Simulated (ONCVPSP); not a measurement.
**Arsenic: generating and testing an ONCV potential**

Task: generate the file, and judge it by its errors in other configurations, its logarithmic derivatives, its ghosts and its cutoff.

Program: ONCVPSP 4.0.1.1 (patched build). Reference atom: PBE, scalar-relativistic, spherical and spin-unpolarised. All values are calculated.

**1. Settings**

The settings as typed:

| Item | Value |
| --- | --- |
| element | arsenic (As, Z = 33) |
| type | optimised norm-conserving Vanderbilt (ONCV) |
| frozen core | [Ne] |
| valence charge | 23 |
| reference configuration | 3s2 3p6 3d10 4s2 4p3 |
| partial waves | 3s+4s: rc 0.85 bohr, ncon 5, nbas 8, qcut 12.3 1/bohr, 2 projectors; 3p+4p: rc 1.05 bohr, ncon 3, nbas 6, qcut 11.5 1/bohr, 3 projectors, debl 0.6 Ha; 3d: rc 1.05 bohr, ncon 5, nbas 10, qcut 12.8 1/bohr, 2 projectors, debl 0.9 Ha |
| local potential | polynomial inside 0.65 bohr (lpopt 5, dvloc0 4 Ha) |
| core correction | Teter function, fcfact 4.5, rcfact 1.55 |

The outer shells as boxes (Hund's rule for the drawing; the calculation is spin-unpolarised):

```
[Ne] core
3s [↑↓]
3p [↑↓][↑↓][↑↓]
3d [↑↓][↑↓][↑↓][↑↓][↑↓]
4s [↑↓]
4p [↑ ][↑ ][↑ ]
```

The nodes and maxima of the atom's own shells, from an earlier all-electron run, set the scale for the radii.

All-electron outer shells of the reference configuration (PBE, scalar-relativistic, ld1.x):

```csv
shell,level (eV),outermost node (bohr),outermost maximum (bohr)
2s,-1486.76,0.06,0.17
2p,-1303.65,–,0.14
3s,-190.31,0.25,0.52
3p,-133.68,0.22,0.52
3d,-40.65,–,0.47
4s,-14.49,0.73,1.61
4p,-5.19,0.78,2.00
```

**2. The generation run**

Input file As.dat:

```
# ATOM AND REFERENCE CONFIGURATION
# atsym  z   nc   nv     iexc    psfile
  As 33.00    3    5        4      upf
#
#   n    l    f
    1    0    2.00
    2    0    2.00
    2    1    6.00
    3    0    2.00
    3    1    6.00
    3    2   10.00
    4    0    2.00
    4    1    3.00
#
# PSEUDOPOTENTIAL AND OPTIMIZATION
# lmax
    2
#
#   l,   rc,      ep,       ncon, nbas, qcut
    0    0.85    0.00    5    8   12.30
    1    1.05    0.00    3    6   11.50
    2    1.05    0.00    5   10   12.80
#
# LOCAL POTENTIAL
# lloc, lpopt,  rc(5),   dvloc0
    4    5    0.65    4.00
#
# VANDERBILT-KLEINMAN-BYLANDER PROJECTORs
# l, nproj, debl
    0    2    2.10
    1    3    0.60
    2    2    0.90
#
# MODEL CORE CHARGE
# icmod, fcfact, rcfact
    3    4.50    1.55
#
# LOG DERIVATIVE ANALYSIS
# epsh1, epsh2, depsh
   -8.00    5.00    0.04
#
# OUTPUT GRID
# rlmax, drl
    6.00    0.01
#
# TEST CONFIGURATIONS
# ncnf
    4
# nvcnf
#   n    l    f
    5
    3    0    2.00
    3    1    6.00
    3    2   10.00
    4    0    2.00
    4    1    2.00
#
    5
    3    0    2.00
    3    1    6.00
    3    2   10.00
    4    0    2.00
    4    1    1.00
#
    5
    3    0    2.00
    3    1    6.00
    3    2   10.00
    4    0    2.00
    4    1    0.00
#
    5
    3    0    2.00
    3    1    6.00
    3    2    9.00
    4    0    2.00
    4    1    3.00
#
```

Started as:

```sh
$ oncvpsp.x < As.dat > As.out
```

What the program wrote to As.out (without the consistency checks and plot data):

```text
ONCVPSP  (Optimized Norm-Conservinng Vanderbilt PSeudopotential)
scalar-relativistic version 4.0.1.1, modified

#   n    l    f        energy (Ha)
    1    0    2.00    -4.3068475E+02
    2    0    2.00    -5.4637418E+01
    2    1    6.00    -4.7908348E+01
    3    0    2.00    -6.9936029E+00
    3    1    6.00    -4.9125576E+00
    3    2   10.00    -1.4936966E+00
    4    0    2.00    -5.3265325E-01
    4    1    3.00    -1.9091332E-01

Reference configufation results
  iterations    23
  all-electron total energy (Ha)   -2.26080651D+03

Begin loop to  construct optimized pseudo wave functions
and semi-local pseudopoentials for all angular momenta

Calculating optimized projector #   1

 for l=   0

    Fraction of norm inside rc  0.871753
    Optimizing pswf for qcut=  12.32 a_B^-1,  ecut=  75.84 Ha
    Residual kinetic energy error=  2.05D-03 Ha

    Energy error per electron        Cutoff
         Ha          eV             Ha
         0.01000     0.27211       63.43
         0.00100     0.02721      113.60
         0.00010     0.00272      223.34
         0.00001     0.00027      255.68

Calculating optimized projector #   2

 for l=   0

    Fraction of norm inside rc  0.041996
    Optimizing pswf for qcut=  12.32 a_B^-1,  ecut=  75.84 Ha
    Residual kinetic energy error=  4.84D-04 Ha

    Energy error per electron        Cutoff
         Ha          eV             Ha
         0.01000     0.27211       51.21
         0.00100     0.02721       70.51
         0.00010     0.00272      123.65
         0.00001     0.00027      234.66

   Wellstate for l =  1  n =  5
     eigenvalue =   0.4091
     asymptotic potential =   0.9091
     half-point radius =  5.8594

Calculating optimized projector #   1

 for l=   1

    Fraction of norm inside rc  0.943161
    Optimizing pswf for qcut=  11.52 a_B^-1,  ecut=  66.34 Ha
    Residual kinetic energy error=  2.02D-05 Ha

    Energy error per electron        Cutoff
         Ha          eV             Ha
         0.01000     0.27211       45.22
         0.00100     0.02721       53.99
         0.00010     0.00272       61.40
         0.00001     0.00027       88.32

Calculating optimized projector #   2

 for l=   1

    Fraction of norm inside rc  0.033921
    Optimizing pswf for qcut=  11.52 a_B^-1,  ecut=  66.34 Ha
    Residual kinetic energy error=  5.30D-06 Ha

    Energy error per electron        Cutoff
         Ha          eV             Ha
         0.01000     0.27211       34.50
         0.00100     0.02721       46.78
         0.00010     0.00272       56.51
         0.00001     0.00027       64.31

Calculating optimized projector #   3

 for l=   1

    Fraction of norm inside rc  0.019929
    Optimizing pswf for qcut=  11.52 a_B^-1,  ecut=  66.34 Ha
    Residual kinetic energy error=  3.53D-06 Ha

    Energy error per electron        Cutoff
         Ha          eV             Ha
         0.01000     0.27211       31.61
         0.00100     0.02721       44.47
         0.00010     0.00272       54.90
         0.00001     0.00027       63.05

WARNING wellstate: negative energy specified for n= 4 l=  2
WARNING scattering state with energy  0.25000000
WARNING will be used for the first projector

   Wellstate for l =  2  n =  4
     eigenvalue =   0.2500
     asymptotic potential =   0.7500
     half-point radius =  6.0240

Calculating optimized projector #   1

 for l=   2

    Fraction of norm inside rc  0.869076
    Optimizing pswf for qcut=  12.79 a_B^-1,  ecut=  81.79 Ha
    Residual kinetic energy error=  1.91D-03 Ha

    Energy error per electron        Cutoff
         Ha          eV             Ha
         0.01000     0.27211       72.74
         0.00100     0.02721      108.96
         0.00010     0.00272      324.59
         0.00001     0.00027      362.33

Calculating optimized projector #   2

 for l=   2

    Fraction of norm inside rc  0.016159
    Optimizing pswf for qcut=  12.79 a_B^-1,  ecut=  81.79 Ha
    Residual kinetic energy error=  1.29D-04 Ha

    Energy error per electron        Cutoff
         Ha          eV             Ha
         0.01000     0.27211       54.63
         0.00100     0.02721       70.57
         0.00010     0.00272       83.36
         0.00001     0.00027      167.64

Construct Vanderbilt / Kleinmman-Bylander projectors

B matrix Hermiticity error, ll=   0
   1   2    1.3749E-03

  Orthonormal projector coefficients  3.3791E+01  4.6151E+00

B matrix Hermiticity error, ll=   1
   1   2    6.5744E-04
   1   3   -5.5565E-04
   2   3    1.6330E-05

  Orthonormal projector coefficients -1.0030E+01  7.8047E+00 -1.5271E+00

B matrix Hermiticity error, ll=   2
   1   2    1.4460E-04

  Orthonormal projector coefficients -1.3561E+01 -6.1147E+00

Model core correction analysis
  based on d2Exc/dn_idn_j

d2excae - all-electron derivatives

   -4.789461D-02   -4.498544D-02   -3.667713D-02   -3.087581D-03
   -1.536763D-03
   -4.498557D-02   -4.389239D-02   -3.629966D-02   -3.513911D-03
   -1.737064D-03
   -3.667743D-02   -3.629983D-02   -3.593891D-02   -5.796840D-03
   -2.811461D-03
   -3.087456D-03   -3.513734D-03   -5.796507D-03   -3.124703D-02
   -2.436467D-02
   -1.536754D-03   -1.737038D-03   -2.811369D-03   -2.436428D-02
   -2.496708D-02

d2excps - pseudofunction derivatives with no core correction

   -4.852304D-02   -4.604222D-02   -3.989514D-02   -3.479955D-03
   -1.776118D-03
   -4.604228D-02   -4.433683D-02   -3.933777D-02   -3.796012D-03
   -1.868020D-03
   -3.989534D-02   -3.933785D-02   -3.740599D-02   -5.798810D-03
   -2.845858D-03
   -3.479708D-03   -3.795850D-03   -5.798476D-03   -3.128012D-02
   -2.438489D-02
   -1.776116D-03   -1.868001D-03   -2.845767D-03   -2.438450D-02
   -2.497569D-02

rms 2nd derivative error    1.338187E-03

rmatch, rhocmatch    0.3039  117.4423

Teter function model core charge with specified parameters

d2excps - pseudofunction derivatives with core correction

   -4.203918D-02   -4.088651D-02   -3.765855D-02   -2.815370D-03
   -1.450374D-03
   -4.088653D-02   -4.005941D-02   -3.726726D-02   -3.274314D-03
   -1.602078D-03
   -3.765858D-02   -3.726727D-02   -3.619919D-02   -5.568525D-03
   -2.716388D-03
   -2.815229D-03   -3.274127D-03   -5.568189D-03   -3.121409D-02
   -2.435292D-02
   -1.450355D-03   -1.602046D-03   -2.716296D-03   -2.435253D-02
   -2.495962D-02

rms 2nd derivative error    1.864244E-03

Pseudoatom total energy -324.334807

Diagnostic tests using Vanderbilt-Kleinman-Bylander pseudopotentials
  1 or more projectors used as specified by nproj input data

   l    rcore       rmatch      e in        delta e   norm test  slope test

   0   0.8502856   0.8761021  -6.9936029   0.0000038   1.0003204   1.0003365
   0   0.8502856   0.8761021  -0.5326533   0.0000422   1.0001594   1.0001271

   1   1.0546106   1.0866308  -4.9125576  -0.0000923   1.0002911   1.0002803
   1   1.0546106   1.0866308  -0.1909133   0.0000125   1.0000645   1.0000851
   1   1.0546106   1.0866308   0.4090867  -0.0000651   1.0004741   1.0004741

   2   1.0546106   1.0866308  -1.4936966  -0.0000185   1.0002336   1.0002643
   2   1.0546106   1.0866308   0.2500000   0.0000056   1.0004179   1.0004179

 Testing for bound ghosts
   n   l    E NL Schr. Eq   E Basis Diag.   E Cutoff

   1   0       -6.993599       -6.993567    364.15
   2   0       -0.532611       -0.132089    364.15

   2   1       -4.912650       -4.912606    201.49
   3   1       -0.190901        0.068213    201.49

   3   2       -1.493715       -1.493107    498.98

 Testing for highly-localized positive-energy ghosts
       l    <radius>/rc     E Basis Diag.   E Cutoff

Test configuration 0

   n   l     f        eae           eps        diff
   1   0  2.0000 -430.68474654
   2   0  2.0000  -54.63741766
   2   1  6.0000  -47.90834793
   3   0  2.0000   -6.99360286   -6.99359910    3.77D-06
   3   1  6.0000   -4.91255763   -4.91264996   -9.23D-05
   3   2 10.0000   -1.49369658   -1.49371503   -1.85D-05
   4   0  2.0000   -0.53265325   -0.53261105    4.22D-05
   4   1  3.0000   -0.19091332   -0.19090079    1.25D-05

    Total energies and differences
      AE_ref= -2.26080651D+03  AE_tst= -2.26080651D+03  dif=  0.00D+00
      PS_ref= -3.24334807D+02  PS_tst= -3.24334807D+02  dif= -1.22D-11
      PSP excitation error=  1.22D-11

Test configuration 1

   n   l     f        eae           eps        diff
   1   0  2.0000 -431.04793338
   2   0  2.0000  -54.99773572
   2   1  6.0000  -48.26903610
   3   0  2.0000   -7.35274464   -7.35286079   -1.16D-04
   3   1  6.0000   -5.27167127   -5.27182581   -1.55D-04
   3   2 10.0000   -1.85213267   -1.85219286   -6.02D-05
   4   0  2.0000   -0.85830378   -0.85825718    4.66D-05
   4   1  2.0000   -0.49022998   -0.49021109    1.89D-05

    Total energies and differences
      AE_ref= -2.26080651D+03  AE_tst= -2.26047028D+03  dif=  3.36D-01
      PS_ref= -3.24334807D+02  PS_tst= -3.23998546D+02  dif=  3.36D-01
      PSP excitation error= -3.28D-05

Test configuration 2

   n   l     f        eae           eps        diff
   1   0  2.0000 -431.48242963
   2   0  2.0000  -55.42607330
   2   1  6.0000  -48.69813149
   3   0  2.0000   -7.77848885   -7.77890271   -4.14D-04
   3   1  6.0000   -5.69728781   -5.69761406   -3.26D-04
   3   2 10.0000   -2.27619489   -2.27637035   -1.75D-04
   4   0  2.0000   -1.22918273   -1.22914265    4.01D-05
   4   1  1.0000   -0.83306953   -0.83304990    1.96D-05

    Total energies and differences
      AE_ref= -2.26080651D+03  AE_tst= -2.25981179D+03  dif=  9.95D-01
      PS_ref= -3.24334807D+02  PS_tst= -3.23339982D+02  dif=  9.95D-01
      PSP excitation error= -1.09D-04

Test configuration 3

   n   l     f        eae           eps        diff
   1   0  2.0000 -431.97662462
   2   0  2.0000  -55.91023323
   2   1  6.0000  -49.18349980
   3   0  2.0000   -8.25834629   -8.25928074   -9.34D-04
   3   1  6.0000   -6.17686237   -6.17750333   -6.41D-04
   3   2 10.0000   -2.75313011   -2.75352474   -3.95D-04
   4   0  2.0000   -1.63281311   -1.63279948    1.36D-05

    Total energies and differences
      AE_ref= -2.26080651D+03  AE_tst= -2.25879371D+03  dif=  2.01D+00
      PS_ref= -3.24334807D+02  PS_tst= -3.22321768D+02  dif=  2.01D+00
      PSP excitation error= -2.42D-04

Test configuration 4

   n   l     f        eae           eps        diff
   1   0  2.0000 -431.54171459
   2   0  2.0000  -55.54168771
   2   1  6.0000  -48.80894254
   3   0  2.0000   -7.79203305   -7.78928779    2.75D-03
   3   1  6.0000   -5.70204567   -5.69792454    4.12D-03
   3   2  9.0000   -2.26515239   -2.25143985    1.37D-02
   4   0  2.0000   -0.96122768   -0.96140118   -1.73D-04
   4   1  3.0000   -0.55929211   -0.55925948    3.26D-05

    Total energies and differences
      AE_ref= -2.26080651D+03  AE_tst= -2.25893856D+03  dif=  1.87D+00
      PS_ref= -3.24334807D+02  PS_tst= -3.22472609D+02  dif=  1.86D+00
      PSP excitation error=  5.75D-03
```

Run time: 6.8 s. Hardware: 1 thread of Neoverse-N1, shared host.

The projector energies used in the d channel were -1.494, 0.250 Ha; the program set a typed value aside.

All-electron and pseudo partial waves u(r) = r·R(r), from the program's wave files:

| r (bohr) | 3d AE | 3d PS | 3s AE | 3s PS |
| --- | --- | --- | --- | --- |
| 0.053 | 0.0452 | 0.0057 | 0.0986 | 0.1145 |
| 0.105 | 0.2105 | 0.0415 | -0.6402 | 0.2413 |
| 0.158 | 0.4471 | 0.1300 | -0.7441 | 0.3934 |
| 0.210 | 0.6811 | 0.2750 | -0.3779 | 0.5642 |
| 0.262 | 0.8797 | 0.4708 | 0.1488 | 0.7486 |
| 0.315 | 1.0313 | 0.7026 | 0.6536 | 0.9377 |
| 0.368 | 1.1315 | 0.9356 | 1.0401 | 1.1133 |
| 0.420 | 1.1855 | 1.1334 | 1.2869 | 1.2570 |
| 0.473 | 1.2033 | 1.2773 | 1.4162 | 1.3586 |
| 0.525 | 1.1929 | 1.3502 | 1.4489 | 1.4027 |
| 0.578 | 1.1621 | 1.3581 | 1.4147 | 1.3899 |
| 0.630 | 1.1182 | 1.3097 | 1.3370 | 1.3274 |
| 0.683 | 1.0645 | 1.2194 | 1.2316 | 1.2292 |
| 0.735 | 1.0067 | 1.1101 | 1.1157 | 1.1151 |
| 0.788 | 0.9452 | 0.9992 | 0.9943 | 0.9939 |
| 0.840 | 0.8844 | 0.9054 | 0.8780 | 0.8778 |
| 0.893 | 0.8232 | 0.8282 | 0.7664 | 0.7661 |
| 0.945 | 0.7649 | 0.7654 | 0.6657 | 0.6654 |
| 0.998 | 0.7079 | 0.7078 | 0.5730 | 0.5728 |
| 1.050 | 0.6548 | 0.6546 | 0.4920 | 0.4919 |
| 1.102 | 0.6046 | 0.6044 | 0.4207 | 0.4206 |
| 1.155 | 0.5565 | 0.5564 | 0.3572 | 0.3571 |
| 1.208 | 0.5117 | 0.5116 | 0.3024 | 0.3023 |
| 1.260 | 0.4708 | 0.4707 | 0.2560 | 0.2559 |
| 1.313 | 0.4321 | 0.4320 | 0.2155 | 0.2155 |
| 1.365 | 0.3969 | 0.3968 | 0.1817 | 0.1816 |

Densities times 4π (e/bohr³); a dash where the program caps the true core:

| r (bohr) | pseudo valence | true core | model core |
| --- | --- | --- | --- |
| 0.053 | 13.42 | – | 507.6 |
| 0.158 | 42.65 | – | 368.8 |
| 0.262 | 94.67 | 269.9 | 192.4 |
| 0.368 | 138.7 | 31.58 | 66.97 |
| 0.473 | 138.3 | 3.389 | 14.18 |
| 0.578 | 100.5 | 0.3551 | 1.356 |
| 0.683 | 57.88 | 0.0368 | 0.009563 |
| 0.788 | 29.45 | 0.003831 | 0.01111 |
| 0.893 | 15.34 | 0.0004036 | 0.001167 |
| 0.998 | 8.683 | 4.273e-05 | 0.0003915 |
| 1.102 | 5.304 | 4.692e-06 | 0.0002009 |
| 1.208 | 3.465 | 5.151e-07 | 1.611e-05 |
| 1.313 | 2.457 | 1e-07 | 3.913e-05 |

**3. The configuration tests of the same run**

Energies count from the reference configuration 3s2 3p6 3d10 4s2 4p3; the error is all-electron less pseudo.

```csv
valence configuration,charge,ΔE all-electron (eV),error AE − PS (meV)
3s2 3p6 3d10 4s2 4p2,+1,9.149,-0.9
3s2 3p6 3d10 4s2 4p1,+2,27.068,-3.0
3s2 3p6 3d10 4s2 4p0,+3,54.771,-6.6
3s2 3p6 3d9 4s2 4p3,+1,50.829,+156
```

**4. Does it scatter like the atom?**

Taken from the files of the generation run. The phase is arctan(r·R′/R) of the radial function R, unwrapped, with energies in Ha. A pole is an energy at which the radial function vanishes at the test radius. The pseudo phase is shifted by a multiple of π to meet the all-electron one at the reference energy. Levels narrower than the energy grid can be missing from the poles. The last column is the largest difference on the grid between −0.5 and +0.5 Ha.

| channel | radius (bohr) | reference (Ha) | poles AE | poles PS | window around the reference with phases within 0.05 rad (Ha) | largest difference near zero (rad) |
| --- | --- | --- | --- | --- | --- | --- |
| s | 0.86 | -0.53 | -4.21 | -4.21 | the whole range | 0.000 |
| p | 1.07 | -0.19 | -4.03 | -4.03 | the whole range | 0.000 |
| d | 1.07 | -1.49 | -0.46 | -0.46 | the whole range | 0.000 |

Phases (rad) along the scan:

| E (Ha) | s AE | s PS | d AE | d PS |
| --- | --- | --- | --- | --- |
| -7.96 | 2.132 | 2.132 | 1.242 | 1.242 |
| -7.24 | 1.926 | 1.926 | 1.215 | 1.215 |
| -6.52 | 1.793 | 1.793 | 1.182 | 1.182 |
| -5.80 | 1.702 | 1.702 | 1.137 | 1.137 |
| -5.08 | 1.634 | 1.634 | 1.072 | 1.072 |
| -4.36 | 1.581 | 1.581 | 0.971 | 0.971 |
| -3.64 | 1.536 | 1.536 | 0.784 | 0.784 |
| -2.92 | 1.498 | 1.498 | 0.352 | 0.352 |
| -2.20 | 1.463 | 1.463 | -0.553 | -0.553 |
| -1.48 | 1.429 | 1.429 | -1.216 | -1.216 |
| -0.76 | 1.397 | 1.397 | -1.498 | -1.498 |
| -0.04 | 1.363 | 1.363 | -1.653 | -1.653 |
| 0.68 | 1.328 | 1.328 | -1.768 | -1.768 |
| 1.40 | 1.289 | 1.289 | -1.876 | -1.876 |
| 2.12 | 1.246 | 1.246 | -2.000 | -2.000 |
| 2.84 | 1.195 | 1.195 | -2.169 | -2.168 |
| 3.56 | 1.135 | 1.135 | -2.428 | -2.428 |
| 4.28 | 1.060 | 1.059 | -2.846 | -2.844 |
| 5.00 | 0.963 | 0.963 | -3.388 | -3.384 |

**5. Plane-wave cutoff and ghosts**

Read off the output, the cutoffs (Ha) at which the residual kinetic energy of the hardest occupied pseudo-wave falls to 1 and 0.1 mHa per electron: 114 Ha and 325 Ha.

The program's own ghost test: no bound ghost flagged; no localised positive-energy state flagged.

Cutoff (Ha) at which the first wave of each channel reaches a given error (Ha per electron):

| error | s | p | d |
| --- | --- | --- | --- |
| 1.0e-02 | 63.4 | 45.2 | 72.7 |
| 3.2e-03 | 71.9 | 49.9 | 78.3 |
| 1.0e-03 | 113.6 | 54.0 | 109.0 |
| 3.2e-04 | 198.1 | 57.8 | 267.0 |
| 1.0e-04 | 223.3 | 61.4 | 324.6 |
| 3.2e-05 | 241.5 | 64.9 | 345.8 |
| 1.0e-05 | 255.7 | 88.3 | 362.3 |

**6. Summary of results**

| quantity | value |
| --- | --- |
| cutoffs for 1 and 0.1 mHa per electron, occupied waves | 114 Ha and 325 Ha |
| bound ghosts | none found |
| GHOST(+) flags | none at low energy |
| largest test error (AE − PS) | +156 meV, for 3s2 3p6 3d9 4s2 4p3 |
| largest phase difference near zero energy, channels read | 0.000 rad |
| rms error of d²Exc/dn², without and with the model core | 1.34 and 1.86 mHa |
| projector energies reset by the program | d: -1.494, 0.250 Ha |

**Reading.** The worst unpolarised test, 3s2 3p6 3d9 4s2 4p3, is off by 156 meV on 50.8 eV; by total energies transferability rates as poor. That test lies far up in energy; among those under 40 eV, nearer to bonding, the largest error is 3.0 meV. By its cutoff, 114 Ha for the looser tolerance, it is very hard. The tighter tolerance needs 325 Ha, and converged work needs a cutoff nearer that. No bound ghost shows below the valence levels. Near zero energy the phases of the channels with partial waves agree within 0.001 rad. All of this concerns the isolated atom, not yet a solid.
